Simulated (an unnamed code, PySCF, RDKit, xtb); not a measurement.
**AlSiNF2: a search for the lowest isomer**

Task: start from the formula AlSiNF2, draw up candidate structures, narrow them down in stages, and characterise the one that lies lowest at 400 K.

The funnel: GFN2-xTB relaxations, single points with a density functional, relaxations at BLYP-D3(BJ)/def2-SVP, harmonic vibrations, and a last energy at a higher level. All values are calculated.

7 further runs of the same task are left out: 7 set aside as unsound or not needed.

## (1) Drawing up candidates

All bonding patterns within simple valence rules are listed by program: one Lewis structure each, at most two rings and one unusual centre or charged pair. O–O, O–halogen and N–halogen bonds and N–N–N chains are not drawn. That gives 8 candidates.

| label | SMILES | spin |
| --- | --- | --- |
| c094 | F[Si](F)=[N][Al] | triplet |
| c126 | [F][Al]1[N]=[Si]1F | singlet |
| c215 | [F][Al]([F])[N]=[Si] | singlet |
| c368 | N#[Si-](F)[Al+][F] | singlet |
| c467 | F[Si](F)=[N][Al] | singlet |
| c511 | [F][Al]([F])[N]=[Si] | triplet |
| c542 | N#[Si][Al]([F])[F] | singlet |
| c611 | F[Si]1(F)[N-][Al+]1 | singlet |

Candidates are built by distance geometry, with a force field where one applies, in up to four conformers (letters a to d). 4 starts with atoms placed at random are added, to find patterns that the rules miss.

Q: Predict the outcome of this search (final energies at CCSD(T)/def2-SVP + MP2/def2-TZVPP - MP2/def2-SVP).

| quantity | value |
| --- | --- |
| lowest structure found | [F][Al]([F])[N]=[Si], singlet, C2v |
| next finalist | [F][Al]1[N]=[Si]1F, singlet, 53.8 kcal/mol higher in G |
| share at equilibrium, among the finalists | 100.0 % |
| harmonic wavenumbers, lowest and highest (BLYP-D3(BJ)/def2-SVP) | 88 and 1322 cm⁻¹ |
| rotational constants, same geometry | 0.2205, 0.05208, 0.04213 cm⁻¹ |
| dipole moment (PBE0/def2-TZVPD) | 3.58 D |
| HOMO energy (PBE0/def2-TZVPD) | -8.56 eV |
| LUMO energy (PBE0/def2-TZVPD) | -2.20 eV |
| HOMO–LUMO gap (PBE0/def2-TZVPD) | 6.36 eV |
| lowest excitation (TD-CAM-B3LYP/def2-SVPD) | 4.68 eV (f = 0.000) |
| strongest of the states computed, same level | 6.85 eV (f = 0.327) |
| lowest triplet excitation, same level, Tamm-Dancoff | 4.05 eV |
| vertical ionisation energy | 10.59 eV |
| vertical electron affinity | 0.42 eV |

The search ends on `[F][Al]([F])[N]=[Si]`. The margin of 53.8 kcal/mol over the next finalist is beyond the usual error of the last level; it says nothing of structures that weren't ranked. GFN2-xTB, HF/STO-3G, r2SCAN-D4/def2-SVP, BLYP-D3(BJ)/def2-SVP, HF/def2-SVP and MP2/def2-SVP already put its bonding pattern lowest among the structures in one piece. A large T1 diagnostic among the finalists warns that one reference determinant may not suffice. It concerns: the winner; the finalist [F][Al]1[N]=[Si]1F (singlet). Lowest found is not proven lowest: the search is finite, and each finalist counts with one conformer. The lowest isomer need not be the one that is made and kept in a bottle, which depends on barriers.
